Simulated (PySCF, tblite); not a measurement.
# C4H5BrGeO2: geometry, infrared bands and NMR shifts

Wanted: the infrared bands and NMR shifts of C4H5BrGeO2 (`[GeH3][O]c1ccc(Br)o1`), by calculation.

Computed with tblite 0.8.0 and PySCF 2.14.0, with density-fitted response routines of our own, on a single molecule in the gas phase. Atoms are numbered from 0 throughout.

## Step 1: The starting structure

13 atoms, charge 0, multiplicity 1; geometry from: force field or distance geometry start.

Bonds of the start (Å): Ge0–O1 1.80, O1–C2 1.40, C2–C3 1.37, C3–C4 1.38, C4–C5 1.38, C5–Br6 1.91, C5–O7 1.30, O7–C2 1.32, Ge0–H8 1.55, Ge0–H9 1.55, Ge0–H10 1.55, C3–H11 1.09, C4–H12 1.08.

## Step 2: Relaxing the molecule with GFN2-xTB

Job settings and geometry (Å):

```
{"job": {"kind": "relax", "xc": "GFN2-xTB", "basis": "xTB"}, "charge": 0, "multiplicity": 1}
Ge    -2.587500     0.435400     0.309200
O     -1.326700    -0.771200    -0.139000
C      0.040300    -0.447800    -0.127900
C      1.050500    -1.305000    -0.461900
C      2.209800    -0.578400    -0.318200
C      1.810600     0.687100     0.062500
Br     2.980400     2.162000     0.399600
O      0.514900     0.745000     0.178200
H     -3.989200    -0.228000     0.221500
H     -2.355400     0.939700     1.760200
H     -2.528200     1.634600    -0.672400
H      0.958900    -2.353800    -0.742900
H      3.217100    -0.919100    -0.486700
```

Started as:

```bash
OMP_NUM_THREADS=1 python probes_run.py task.json out
```

This one command runs all jobs of the session in turn.

The program printed:

```text
step      E/eV     max force
  0    -687.20792    3.236
  1    -687.47114    1.145
  2    -687.51077    0.696
  3    -687.54899    0.576
  4    -687.58509    0.372
  5    -687.59710    0.363
  6    -687.62010    0.402
  7    -687.63536    0.454
  8    -687.65431    0.442
  9    -687.66460    0.260
 10    -687.67093    0.231
 11    -687.67553    0.203
 12    -687.67876    0.207
 13    -687.68086    0.189
 14    -687.68268    0.145
 15    -687.68449    0.141
 16    -687.68630    0.118
 17    -687.68795    0.142
 18    -687.68930    0.114
 19    -687.69057    0.107
 20    -687.69219    0.122
 21    -687.69466    0.154
 22    -687.69819    0.203
 23    -687.70195    0.241
 24    -687.70500    0.196
 25    -687.70767    0.166
 26    -687.71054    0.195
 27    -687.71450    0.241
 28    -687.71875    0.208
 29    -687.72143    0.106
 30    -687.72231    0.047
 31    -687.72259    0.041
 32    -687.72288    0.041
 33    -687.72317    0.044
 34    -687.72340    0.042
 35    -687.72360    0.036
 36    -687.72378    0.035
 37    -687.72391    0.030
 38    -687.72397    0.016
 39    -687.72398    0.010
```

Along the way: (not every step is listed)

```csv
step,energy from step 0 (eV),largest force (eV/Å)
0,0.0000,3.2357
1,-0.2632,1.1452
2,-0.3029,0.6960
3,-0.3411,0.5759
4,-0.3772,0.3717
5,-0.3892,0.3629
6,-0.4122,0.4023
7,-0.4274,0.4544
8,-0.4464,0.4423
10,-0.4630,0.2312
12,-0.4708,0.2071
14,-0.4748,0.1454
16,-0.4784,0.1182
18,-0.4814,0.1136
20,-0.4843,0.1220
22,-0.4903,0.2031
24,-0.4971,0.1957
26,-0.5026,0.1954
28,-0.5108,0.2085
30,-0.5144,0.0466
32,-0.5150,0.0411
34,-0.5155,0.0420
35,-0.5157,0.0362
36,-0.5159,0.0345
37,-0.5160,0.0296
38,-0.5161,0.0158
39,-0.5161,0.0099
```

Close pairs (by a distance rule), those that changed most:

```csv
bond,before (Å),after (Å),change (Å)
O1–C2,1.405,1.319,-0.086
Ge0–H8,1.553,1.488,-0.065
Ge0–H9,1.554,1.496,-0.057
C5–O7,1.302,1.357,+0.055
Ge0–H10,1.551,1.496,-0.055
C5–Br6,1.912,1.865,-0.048
C3–C4,1.376,1.422,+0.046
C2–O7,1.320,1.355,+0.035
```

The final coordinates are the input of the step that follows.

## Step 3: Harmonic vibrations with GFN2-xTB

Job settings and geometry (Å):

```
{"job": {"kind": "ir", "xc": "GFN2-xTB", "basis": "xTB"}, "charge": 0, "multiplicity": 1}
Ge    -2.426356     0.547947     0.328957
O     -1.366171    -0.831996    -0.142801
C     -0.069408    -0.593454    -0.167322
C      1.001124    -1.377816    -0.467254
C      2.147835    -0.551194    -0.312201
C      1.681543     0.663692     0.068656
Br     2.554089     2.263324     0.464469
O      0.327290     0.659065     0.162321
H     -3.741899    -0.140034     0.225495
H     -2.046203     0.953338     1.718139
H     -2.218303     1.639910    -0.672573
H      0.981229    -2.405646    -0.759414
H      3.170842    -0.826650    -0.464199
```

The program printed:

```text
mode    cm-1     km/mol
  1      68.8      2.92
  2      77.2      2.85
  3     143.4      1.29
  4     202.0      0.51
  5     202.4      4.12
  6     318.6      0.38
  7     326.5     19.84
  8     343.9     19.33
  9     525.0     60.19
 10     549.1      0.53
 11     577.1     74.32
 12     622.5    101.89
 13     633.7     42.64
 14     706.5    173.98
 15     748.8    104.35
 16     786.7     14.19
 17     794.9    131.28
 18     808.6    132.00
 19     823.0      5.49
 20     892.1      6.24
 21     989.2     34.36
 22    1031.0     39.84
 23    1116.1     45.67
 24    1174.1      3.44
 25    1233.0    146.96
 26    1341.4     23.73
 27    1526.7    106.26
 28    1618.5    346.17
 29    1980.8     51.92
 30    2049.1    426.33
 31    2112.1    394.58
 32    3191.7      8.31
 33    3208.2      1.94
```

Which atoms move in the most intense modes:

```csv
cm⁻¹,km/mol,atoms
706,174.0,"O1 36 %, H9 12 %, H10 12 %, C3 10 %"
795,131.3,"H8 56 %, H9 21 %, H10 20 %"
809,132.0,"H10 48 %, H9 47 %"
1233,147.0,"C2 47 %, C3 19 %, O1 16 %"
1527,106.3,"C5 48 %, C4 37 %"
1618,346.2,"C2 58 %, C3 26 %"
2049,426.3,"H9 49 %, H10 49 %"
2112,394.6,H8 87 %
```

## Step 4: NMR shieldings: PBE0/pcSseg-1

The job, as its differences from that of step 3:

```diff
@@ -1,2 +1,2 @@
-{"job": {"kind": "ir", "xc": "GFN2-xTB", "basis": "xTB"}, "charge": 0, "multiplicity": 1}
+{"job": {"kind": "nmr", "xc": "PBE0", "basis": "pcSseg-1"}, "charge": 0, "multiplicity": 1}
 Ge    -2.426356     0.547947     0.328957
```

With the program's defaults for keys left out, this is: GIAO PBE0/pcSseg-1 NMR shielding, non-relativistic, gas phase.

The program printed:

```text
coarse grid: 58192 points
cycle   1  E = -4955.4257851168  dE = -2.070e-01  |g| = 1.326e+00  |ddm| = 3.881e+00
cycle   2  E = -4955.2557643517  dE =  1.700e-01  |g| = 1.503e+00  |ddm| = 1.472e+00
cycle   3  E = -4955.5590573596  dE = -3.033e-01  |g| = 3.545e-01  |ddm| = 1.119e+00
cycle   4  E = -4955.5799877404  dE = -2.093e-02  |g| = 1.426e-01  |ddm| = 3.242e-01
cycle   5  E = -4955.5835224798  dE = -3.535e-03  |g| = 2.896e-02  |ddm| = 1.120e-01
cycle   6  E = -4955.5836647774  dE = -1.423e-04  |g| = 9.455e-03  |ddm| = 2.330e-02
cycle   7  E = -4955.5836780263  dE = -1.325e-05  |g| = 2.662e-03  |ddm| = 8.543e-03
cycle   8  E = -4955.5836794033  dE = -1.377e-06  |g| = 1.126e-03  |ddm| = 3.097e-03
final grid: 120224 points
cycle   9  E = -4955.5836490446  dE =  5.921e-07  |g| = 1.941e-03  |ddm| = 2.959e-03
cycle  10  E = -4955.5836467799  dE =  2.265e-06  |g| = 3.612e-03  |ddm| = 4.741e-03
cycle  11  E = -4955.5836499388  dE = -3.159e-06  |g| = 2.586e-04  |ddm| = 3.160e-03
cycle  12  E = -4955.5836499488  dE = -1.003e-08  |g| = 2.951e-05  |ddm| = 1.537e-04
cycle  13  E = -4955.5836499490  dE = -1.346e-10  |g| = 9.046e-06  |ddm| = 2.636e-05
converged SCF energy = -4955.5836499490

GIAO shielding tensors (ppm)
atom      isotropic    diamagn.    paramagn.     s11        s22        s33       span
  0 Ge    1410.186    2755.871   -1345.685   1302.781   1337.286   1590.490    287.709
  1 O      241.762     402.199    -160.437    144.984    287.098    293.204    148.220
  2 C       18.888     253.141    -234.253    -45.870     35.725     66.809    112.679
  3 C       97.689     252.346    -154.658     46.407     86.585    160.074    113.667
  4 C       63.447     253.430    -189.984    -22.693     69.256    143.777    166.469
  5 C       59.445     246.581    -187.136     -4.604     72.850    110.089    114.693
  6 Br    2104.417    3120.033   -1015.616   1556.837   1806.777   2949.636   1392.800
  7 O       38.803     404.437    -365.634    -40.893      4.246    153.055    193.947
  8 H       26.918      28.197      -1.279     19.642     22.434     38.677     19.034
  9 H       26.479      28.633      -2.154     19.844     23.041     36.553     16.709
 10 H       26.478      28.631      -2.153     19.842     23.040     36.552     16.710
 11 H       26.209      31.390      -5.181     22.574     26.600     29.453      6.879
 12 H       25.149      31.059      -5.911     22.116     24.912     28.418      6.303
```

Run time: 76 s. Hardware: 1 thread of Arm Neoverse N1, shared host; peak memory 0.87 GiB.

The references, computed at this level on geometries of the same kind, shield at (ppm): ¹H TMS 31.72, ¹³C TMS 186.9, ¹⁷O H2O 336.1, ⁷³Ge GeMe4 1331, ⁷⁹Br HBr 2622. Their shielding less the atom's gives the shift. The references are single molecules in the gas phase, so shifts against H2O, NH3, PH3, H3PO4 or CFCl3 are not on the usual liquid scales and can be off by tens of ppm. Atoms listed in one row are averaged.

```csv
atoms,environment,σ (ppm),δ (ppm)
C2,aromatic carbon bearing oxygen,18.9,168.0
C5,aromatic carbon bearing bromine,59.4,127.5
C4,aromatic CH,63.4,123.5
C3,aromatic CH,97.7,89.2
H12,hydrogen on an aromatic CH,25.15,6.57
H11,hydrogen on an aromatic CH,26.21,5.51
"H8, H9, H10",hydrogen on a germanium bonded to O,26.62,5.09
Ge0,"germanium bonded to O, 3 H",1410,-79
O7,aromatic ring oxygen,38.8,297.3
O1,"oxygen bonded to C, Ge",241.8,94.3
Br6,bromine bonded to C,2104,518
```

Charges from the same density, by scheme (e):

```csv
atoms,Mulliken,IAO,Hirshfeld,ESP fit
Ge0,0.49,0.74,0.40,0.47
O1,-0.67,-0.53,-0.21,-0.48
C2,0.50,0.36,0.13,0.68
C3,-0.11,-0.28,-0.12,-0.68
C4,-0.10,-0.21,-0.09,0.13
C5,0.24,0.03,0.02,-0.31
Br6,-0.08,0.06,-0.01,0.03
O7,-0.44,-0.27,-0.07,-0.06
```

Mayer bond orders: Ge0–O1 0.72, O1–C2 1.05, C2–C3 1.56, C3–C4 1.21, C4–C5 1.54, C5–Br6 1.04, C5–O7 0.99, O7–C2 1.04.

Ring of atoms C2, C3, C4, C5, O7: NICS(0) -11.7, NICS(1) -8.3, NICS(1)zz -19.3 ppm (means of both faces).

## Step 5: What came out

| quantity | value |
| --- | --- |
| strongest single infrared mode (GFN2-xTB) | 2049 cm⁻¹, 426 km/mol |
| zero-point energy (GFN2-xTB) | 46.8 kcal/mol |
| ¹³C shifts against TMS (PBE0/pcSseg-1) | 168.0, 127.5, 123.5, 89.2 ppm |
| ¹H shifts against TMS (PBE0/pcSseg-1, means over atoms taken as alike) | 6.57, 5.51, 5.09 ppm |
| ⁷³Ge shifts against GeMe4 (PBE0/pcSseg-1) | -79 ppm |
| ¹⁷O shifts against H2O (PBE0/pcSseg-1) | 297.3, 94.3 ppm |
| ⁷⁹Br shifts against HBr (PBE0/pcSseg-1) | 518 ppm |

What this shows: The optimisation took 39 steps and gained 0.516 eV; among the close pairs (by a distance rule), O1–C2 changed most, from 1.405 to 1.319 Å. All 33 modes are real, so the xTB geometry is a minimum. The strongest single mode, at 2049 cm⁻¹, moves mainly H9 and H10. GFN2-xTB is a fitted tight-binding method: band positions and strengths are rough. Its intensities can rank the bands wrongly. C5 stands next to heavy halogen, whose spin-orbit shielding this run leaves out, so the computed shift lies too far downfield, most of all for carbon beside Br or I. At PBE0/pcSseg-1: The widest tensor belongs to Br6: span 1393 ppm, with a paramagnetic part of -1016 ppm. NICS(1)zz of -19 ppm above the planar ring from C2 marks a diatropic (aromatic) ring current. Spin-orbit coupling is left out, which matters for shieldings and couplings at and beside the heavy atoms.
